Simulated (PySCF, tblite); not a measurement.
# C₂H₅N: metal-cation adducts

Wanted: metal-cation adducts for C₂H₅N (`C1CN1`).

Programs: tblite 0.8.0 and PySCF 2.14.0, with routines of our own; each step states its level. All values are computed. Atoms count from 0.

## Step 1: The starting structure

8 atoms, charge 0, multiplicity 1; geometry from: start built from the parent or by distance geometry.

## Step 2: Optimising the geometry with GFN2-xTB

The job: settings as JSON, then the geometry in Å.

```
{"job": {"kind": "relax", "xc": "GFN2-xTB", "basis": "xTB"}, "charge": 0, "multiplicity": 1}
C      0.822100    -0.067300     0.022900
C     -0.654000    -0.425800    -0.023600
N     -0.142800     0.816200    -0.562200
H      1.252300     0.162900     0.987900
H      1.457900    -0.600100    -0.658300
H     -1.067700    -1.114400    -0.778300
H     -1.126700    -0.403400     0.978900
H     -0.523100     1.650700    -0.016400
```

The run is started by

```
$ OMP_NUM_THREADS=1 python redox_run.py task.json out
```

The driver reads the jobs from task.json and runs them one after another.

The log of the run:

```text
step      E/eV     max force
  0    -263.95368    1.848
  1    -264.05379    0.717
  2    -264.08583    0.542
  3    -264.10954    0.471
  4    -264.12277    0.452
  5    -264.13773    0.375
  6    -264.14487    0.279
  7    -264.14747    0.104
  8    -264.14844    0.097
  9    -264.14908    0.063
 10    -264.14935    0.057
 11    -264.14951    0.039
 12    -264.14968    0.044
 13    -264.14988    0.041
 14    -264.15005    0.042
 15    -264.15013    0.027
 16    -264.15017    0.017
 17    -264.15019    0.013
 18    -264.15021    0.010
 19    -264.15021    0.005
```

Hardware: 1 thread of Arm Neoverse N1, shared host.

The steps of the relaxation:

| step | energy from step 0 (eV) | largest force (eV/Å) |
| --- | --- | --- |
| 0 | 0.0000 | 1.8482 |
| 1 | -0.1001 | 0.7166 |
| 2 | -0.1321 | 0.5423 |
| 3 | -0.1559 | 0.4713 |
| 4 | -0.1691 | 0.4523 |
| 5 | -0.1840 | 0.3747 |
| 6 | -0.1912 | 0.2792 |
| 7 | -0.1938 | 0.1043 |
| 8 | -0.1948 | 0.0972 |
| 9 | -0.1954 | 0.0633 |
| 10 | -0.1957 | 0.0572 |
| 11 | -0.1958 | 0.0391 |
| 12 | -0.1960 | 0.0437 |
| 13 | -0.1962 | 0.0409 |
| 14 | -0.1964 | 0.0417 |
| 15 | -0.1964 | 0.0270 |
| 16 | -0.1965 | 0.0170 |
| 17 | -0.1965 | 0.0135 |
| 18 | -0.1965 | 0.0104 |
| 19 | -0.1965 | 0.0054 |

Distances of close pairs at the start and the end, largest changes first:

| bond | before (Å) | after (Å) | change (Å) |
| --- | --- | --- | --- |
| N2–H7 | 1.067 | 1.015 | -0.052 |
| C0–C1 | 1.520 | 1.477 | -0.042 |
| C1–H6 | 1.109 | 1.084 | -0.024 |
| C1–H5 | 1.102 | 1.081 | -0.021 |
| C0–N2 | 1.433 | 1.444 | +0.011 |
| C0–H4 | 1.073 | 1.081 | +0.008 |
| C1–N2 | 1.447 | 1.444 | -0.003 |
| C0–H3 | 1.081 | 1.084 | +0.003 |

The next job starts from the end point, and lists it.

## Step 3: Infrared spectrum with GFN2-xTB

The job: settings as JSON, then the geometry in Å.

```
{"job": {"kind": "ir", "xc": "GFN2-xTB", "basis": "xTB"}, "charge": 0, "multiplicity": 1}
C      0.781190    -0.075732     0.021613
C     -0.654091    -0.425066     0.001381
N     -0.188753     0.818644    -0.564883
H      1.244816     0.178498     0.968425
H      1.446070    -0.548274    -0.688330
H     -1.008013    -1.145890    -0.722665
H     -1.207557    -0.419016     0.933805
H     -0.395547     1.635659     0.001524
```

The log of the run:

```text
mode    cm-1     km/mol
  1     786.6     12.66
  2     899.8     10.68
  3     947.1     60.37
  4     980.9      0.21
  5    1010.6      2.96
  6    1075.5      0.08
  7    1082.1      0.12
  8    1114.1      2.46
  9    1220.0     10.03
 10    1223.6     32.69
 11    1330.6      6.96
 12    1445.7      1.59
 13    1489.9      8.45
 14    3023.3     27.09
 15    3030.9     65.43
 16    3069.6     23.21
 17    3076.6     45.23
 18    3361.1     16.62
ZPE 180.446  H(298)-E 191.376  G(298)-E 117.050 kJ/mol  S 249.29 J/(mol K)
```

The strongest bands and the atoms that carry them (share of the mass-weighted mode):

| cm⁻¹ | km/mol | atoms |
| --- | --- | --- |
| 787 | 12.7 | H6 22 %, H3 22 %, H5 22 %, H4 22 % |
| 947 | 60.4 | H7 32 %, N2 16 %, H6 10 %, H4 10 % |
| 1224 | 32.7 | H7 34 %, N2 19 % |
| 3023 | 27.1 | H3 52 %, H6 39 % |
| 3031 | 65.4 | H6 52 %, H3 39 % |
| 3070 | 23.2 | H4 54 %, H5 38 % |
| 3077 | 45.2 | H5 53 %, H4 36 % |
| 3361 | 16.6 | H7 93 % |

## Step 4: Relaxing the molecule at PBE0-D3(BJ)/def2-SVP

Settings changed since step 3:

```diff
@@ -1,2 +1,2 @@
-{"job": {"kind": "ir", "xc": "GFN2-xTB", "basis": "xTB"}, "charge": 0, "multiplicity": 1}
+{"job": {"xc": "PBE0", "basis": "def2-SVP", "d3": "d3bj", "grid": 1, "kind": "geom"}, "charge": 0, "multiplicity": 1}
 C      0.781190    -0.075732     0.021613
```

The log of the run:

```text
step   0  E = -133.66639751  max force = 0.009220
step   1  E = -133.66734428  max force = 0.002335
step   2  E = -133.66735682  max force = 0.000127
optimisation converged
```

Run time: 5.2 s. Hardware: 1 thread of Arm Neoverse N1, shared host.

Relaxation path:

| step | energy from step 0 (eV) | largest force component (eV/Å) |
| --- | --- | --- |
| 0 | 0.0000 | 0.4741 |
| 1 | -0.0258 | 0.1201 |
| 2 | -0.0261 | 0.0065 |

Close pairs (by a distance rule), those that changed most:

| bond | before (Å) | after (Å) | change (Å) |
| --- | --- | --- | --- |
| C1–H5 | 1.081 | 1.096 | +0.014 |
| C0–H4 | 1.081 | 1.096 | +0.014 |
| C1–H6 | 1.084 | 1.096 | +0.012 |
| C0–H3 | 1.084 | 1.096 | +0.012 |
| C1–N2 | 1.444 | 1.452 | +0.008 |
| C0–N2 | 1.444 | 1.452 | +0.008 |
| N2–H7 | 1.015 | 1.018 | +0.003 |
| C0–C1 | 1.477 | 1.479 | +0.002 |

The final coordinates are the input of the step that follows.

| at the end point | value |
| --- | --- |
| point group (found at 0.08 Å tolerance) | Cs |
| rotational constants (GHz, main isotopes) | 23.369, 21.233, 13.629 |
| dipole moment (D) | 1.69 |

## Step 5: Harmonic vibrations (C₂H₅N): PBE0-D3(BJ)/def2-SVP

The job: settings as JSON, then the geometry in Å.

```
{"job": {"xc": "PBE0", "basis": "def2-SVP", "d3": "d3bj", "grid": 2, "kind": "hessian"}, "charge": 0, "multiplicity": 1}
C      0.781602    -0.069563     0.006965
C     -0.654411    -0.423059    -0.011796
N     -0.194223     0.832135    -0.578283
H      1.233259     0.182325     0.973804
H      1.473019    -0.540032    -0.700967
H     -1.030982    -1.156288    -0.733674
H     -1.195032    -0.415245     0.942078
H     -0.393262     1.606510     0.052454
```

The log of the run:

```text
coarse grid: 6336 points
cycle   1  E = -133.6349308272  dE =  3.085e-01  |g| = 2.562e-01  |ddm| = 2.717e+00
cycle   2  E = -133.6340681224  dE =  8.627e-04  |g| = 2.791e-01  |ddm| = 6.335e-01
cycle   3  E = -133.6517428731  dE = -1.767e-02  |g| = 4.747e-02  |ddm| = 3.218e-01
cycle   4  E = -133.6521653147  dE = -4.224e-04  |g| = 1.463e-02  |ddm| = 4.335e-02
cycle   5  E = -133.6522124997  dE = -4.718e-05  |g| = 3.767e-03  |ddm| = 1.464e-02
cycle   6  E = -133.6522157797  dE = -3.280e-06  |g| = 3.828e-04  |ddm| = 3.326e-03
final grid: 60272 points
cycle   7  E = -133.6673751471  dE = -1.272e-05  |g| = 6.065e-03  |ddm| = 1.608e-02
cycle   8  E = -133.6673722176  dE =  2.929e-06  |g| = 7.100e-03  |ddm| = 1.273e-02
cycle   9  E = -133.6673844624  dE = -1.224e-05  |g| = 5.138e-04  |ddm| = 6.931e-03
cycle  10  E = -133.6673845168  dE = -5.437e-08  |g| = 1.512e-04  |ddm| = 4.947e-04
cycle  11  E = -133.6673845216  dE = -4.874e-09  |g| = 1.305e-05  |ddm| = 1.357e-04
cycle  12  E = -133.6673845217  dE = -3.962e-11  |g| = 2.553e-06  |ddm| = 1.824e-05
converged SCF energy = -133.6673845217

mode    cm-1
  1     770.3
  2     910.6
  3     922.3
  4     944.5
  5     986.0
  6    1105.3
  7    1124.7
  8    1137.7
  9    1250.4
 10    1266.2
 11    1310.6
 12    1471.7
 13    1523.5
 14    3116.3
 15    3123.6
 16    3209.4
 17    3218.7
 18    3564.0
ZPE 185.157  H(298)-E 196.094  G(298)-E 121.722 kJ/mol  S 249.45 J/(mol K)
```

Run time: 46 s. Hardware: 1 thread of Arm Neoverse N1, shared host; peak memory 0.98 GiB.

Zero-point energy 185.16 kJ/mol (xTB gave 180.45).

## Step 6: Single point (C2H5N): wB97X-D3(BJ)/def2-TZVP

Geometry: PBE0-D3(BJ)/def2-SVP.

Settings changed since step 5:

```diff
@@ -1,2 +1,2 @@
-{"job": {"xc": "PBE0", "basis": "def2-SVP", "d3": "d3bj", "grid": 2, "kind": "hessian"}, "charge": 0, "multiplicity": 1}
+{"job": {"kind": "sp", "xc": "wB97X", "basis": "def2-TZVP", "d3": "d3bj", "grid": 2}, "charge": 0, "multiplicity": 1}
 C      0.781602    -0.069563     0.006965
```

The log of the run:

```text
coarse grid: 6336 points
cycle   1  E = -134.0273238691  dE =  4.458e-01  |g| = 2.715e-01  |ddm| = 1.881e+00
cycle   2  E = -134.0387313988  dE = -1.141e-02  |g| = 1.966e-01  |ddm| = 3.228e-01
cycle   3  E = -134.0457415243  dE = -7.010e-03  |g| = 4.627e-02  |ddm| = 1.212e-01
cycle   4  E = -134.0461750965  dE = -4.336e-04  |g| = 7.570e-03  |ddm| = 3.613e-02
cycle   5  E = -134.0461938829  dE = -1.879e-05  |g| = 1.681e-03  |ddm| = 1.330e-02
cycle   6  E = -134.0461949947  dE = -1.112e-06  |g| = 5.325e-04  |ddm| = 4.016e-03
final grid: 60272 points
cycle   7  E = -134.0353376532  dE = -2.732e-05  |g| = 1.976e-03  |ddm| = 2.580e-02
cycle   8  E = -134.0353383266  dE = -6.734e-07  |g| = 1.258e-03  |ddm| = 2.830e-03
cycle   9  E = -134.0353386654  dE = -3.387e-07  |g| = 1.988e-04  |ddm| = 8.832e-04
cycle  10  E = -134.0353386816  dE = -1.623e-08  |g| = 8.021e-05  |ddm| = 3.256e-04
cycle  11  E = -134.0353386834  dE = -1.770e-09  |g| = 2.928e-05  |ddm| = 8.758e-05
converged SCF energy = -134.0353386834
```

Wall time 5.7 s (1 thread of Arm Neoverse N1, shared host); peak memory 0.52 GiB.

## Step 7: Optimising the geometry with GFN2-xTB

This step treats C₂H₅CuN+, `C1CN1.[Cu+]`.

The job: settings as JSON, then the geometry in Å.

```
{"job": {"kind": "relax", "xc": "GFN2-xTB", "basis": "xTB"}, "charge": 1, "multiplicity": 1}
C      0.797800    -0.075700     0.001700
C     -0.665100    -0.414400    -0.034800
N     -0.176800     0.824500    -0.575100
H      1.230800     0.196900     0.953200
H      1.469800    -0.543900    -0.689600
H     -1.042000    -1.158000    -0.742500
H     -1.194600    -0.409400     0.931100
H     -0.381800     1.615500     0.057500
Cu    -0.378200     1.909300    -2.404600
```

The log of the run:

```text
step      E/eV     max force
  0    -358.63154    2.061
  1    -358.69449    0.717
  2    -358.71609    0.624
  3    -358.73435    0.495
  4    -358.75619    0.468
  5    -358.77204    0.329
  6    -358.78118    0.211
  7    -358.78713    0.216
  8    -358.79246    0.215
  9    -358.79851    0.253
 10    -358.80519    0.259
 11    -358.81108    0.192
 12    -358.81479    0.211
 13    -358.81681    0.147
 14    -358.81853    0.122
 15    -358.81991    0.099
 16    -358.82075    0.098
 17    -358.82138    0.083
 18    -358.82199    0.081
 19    -358.82252    0.076
 20    -358.82290    0.048
 21    -358.82316    0.041
 22    -358.82338    0.041
 23    -358.82352    0.037
 24    -358.82357    0.016
 25    -358.82359    0.012
 26    -358.82360    0.009
```

The steps of the relaxation:

| step | energy from step 0 (eV) | largest force (eV/Å) |
| --- | --- | --- |
| 0 | 0.0000 | 2.0614 |
| 1 | -0.0630 | 0.7166 |
| 2 | -0.0846 | 0.6241 |
| 3 | -0.1028 | 0.4953 |
| 4 | -0.1247 | 0.4680 |
| 5 | -0.1405 | 0.3289 |
| 6 | -0.1496 | 0.2109 |
| 7 | -0.1556 | 0.2156 |
| 8 | -0.1609 | 0.2146 |
| 9 | -0.1670 | 0.2527 |
| 10 | -0.1737 | 0.2594 |
| 11 | -0.1795 | 0.1916 |
| 12 | -0.1833 | 0.2111 |
| 13 | -0.1853 | 0.1473 |
| 14 | -0.1870 | 0.1217 |
| 15 | -0.1884 | 0.0993 |
| 16 | -0.1892 | 0.0985 |
| 17 | -0.1898 | 0.0830 |
| 18 | -0.1905 | 0.0809 |
| 19 | -0.1910 | 0.0759 |
| 20 | -0.1914 | 0.0478 |
| 21 | -0.1916 | 0.0410 |
| 22 | -0.1918 | 0.0408 |
| 23 | -0.1920 | 0.0372 |
| 24 | -0.1920 | 0.0160 |
| 25 | -0.1921 | 0.0121 |
| 26 | -0.1921 | 0.0090 |

Close pairs (by a distance rule), those that changed most:

| bond | before (Å) | after (Å) | change (Å) |
| --- | --- | --- | --- |
| N2–Cu8 | 2.136 | 1.988 | -0.148 |
| C1–N2 | 1.437 | 1.468 | +0.031 |
| C0–C1 | 1.502 | 1.472 | -0.030 |
| C0–N2 | 1.447 | 1.468 | +0.021 |
| C1–H6 | 1.102 | 1.081 | -0.020 |
| N2–H7 | 1.033 | 1.019 | -0.014 |
| C1–H5 | 1.094 | 1.080 | -0.013 |
| C0–H4 | 1.072 | 1.080 | +0.008 |

The end geometry stands in the next job.

## Step 8: Harmonic vibrations with GFN2-xTB

The job: settings as JSON, then the geometry in Å.

```
{"job": {"kind": "ir", "xc": "GFN2-xTB", "basis": "xTB"}, "charge": 1, "multiplicity": 1}
C      0.777070    -0.051676    -0.015804
C     -0.653812    -0.394082    -0.043905
N     -0.203462     0.924302    -0.505452
H      1.249043     0.161785     0.933204
H      1.436140    -0.471877    -0.761182
H     -1.024277    -1.060002    -0.809455
H     -1.205221    -0.425844     0.885487
H     -0.391055     1.653339     0.181806
Cu    -0.324588     1.608959    -2.367857
```

The log of the run:

```text
mode    cm-1     km/mol
  1     167.0      4.78
  2     176.5      4.20
  3     339.4      4.97
  4     792.1      5.00
  5     910.0     26.61
  6     947.1      3.86
  7     991.7     61.87
  8    1033.1     24.25
  9    1088.3      4.86
 10    1094.9      5.53
 11    1099.4      5.99
 12    1158.6     17.65
 13    1237.8     55.11
 14    1308.8     46.90
 15    1420.2     11.82
 16    1469.0      4.52
 17    3084.4      0.65
 18    3085.0      0.08
 19    3101.4      0.01
 20    3115.5      0.95
 21    3330.0     28.67
ZPE 185.123  H(298)-E 200.206  G(298)-E 109.843 kJ/mol  S 303.08 J/(mol K)
```

The strongest bands and the atoms that carry them (share of the mass-weighted mode):

| cm⁻¹ | km/mol | atoms |
| --- | --- | --- |
| 910 | 26.6 | H7 32 %, H4 16 %, H5 16 %, H6 15 % |
| 992 | 61.9 | N2 42 %, C0 21 %, C1 21 % |
| 1033 | 24.2 | H7 33 %, H5 15 %, H4 15 %, H6 14 % |
| 1159 | 17.6 | H7 33 %, C0 14 %, C1 14 % |
| 1238 | 55.1 | H7 55 %, N2 15 % |
| 1309 | 46.9 | N2 20 %, C0 19 %, C1 19 %, H6 12 % |
| 1420 | 11.8 | H6 24 %, H3 24 %, H5 22 %, H4 22 % |
| 3330 | 28.7 | H7 93 % |

## Step 9: Geometry optimisation at PBE0-D3(BJ)/def2-SVP

This step treats C₂H₅CuN+, `C1CN1.[Cu+]`.

Settings changed since step 8:

```diff
@@ -1,2 +1,2 @@
-{"job": {"kind": "ir", "xc": "GFN2-xTB", "basis": "xTB"}, "charge": 1, "multiplicity": 1}
+{"job": {"xc": "PBE0", "basis": "def2-SVP", "d3": "d3bj", "grid": 1, "kind": "geom"}, "charge": 1, "multiplicity": 1}
 C      0.777070    -0.051676    -0.015804
```

The log of the run:

```text
step   0  E = -1773.49382516  max force = 0.012978
step   1  E = -1773.49374096  max force = 0.005797
step   2  E = -1773.49438628  max force = 0.004273
step   3  E = -1773.49495888  max force = 0.003282
step   4  E = -1773.49513031  max force = 0.001919
step   5  E = -1773.49517137  max force = 0.000597
step   6  E = -1773.49517482  max force = 0.000189
optimisation converged
```

Wall time 38 s (1 thread of Arm Neoverse N1, shared host).

Step by step: (the energy doesn't fall at every step)

| step | energy from step 0 (eV) | largest force component (eV/Å) |
| --- | --- | --- |
| 0 | 0.0000 | 0.6674 |
| 1 | 0.0023 | 0.2981 |
| 2 | -0.0153 | 0.2197 |
| 3 | -0.0309 | 0.1688 |
| 4 | -0.0355 | 0.0987 |
| 5 | -0.0366 | 0.0307 |
| 6 | -0.0367 | 0.0097 |

Distances of close pairs at the start and the end, largest changes first:

| bond | before (Å) | after (Å) | change (Å) |
| --- | --- | --- | --- |
| N2–Cu8 | 1.988 | 1.921 | -0.067 |
| C0–H4 | 1.080 | 1.093 | +0.012 |
| C1–H5 | 1.080 | 1.093 | +0.012 |
| C1–H6 | 1.081 | 1.093 | +0.012 |
| C0–H3 | 1.081 | 1.093 | +0.012 |
| C0–N2 | 1.468 | 1.479 | +0.011 |
| C1–N2 | 1.468 | 1.479 | +0.011 |
| C0–C1 | 1.472 | 1.469 | -0.003 |

The next job starts from the end point, and lists it.

| at the end point | value |
| --- | --- |
| point group (found at 0.08 Å tolerance) | Cs |
| rotational constants (GHz, main isotopes) | 17.451, 2.630, 2.501 |

(Continued in part 2 of 3.)
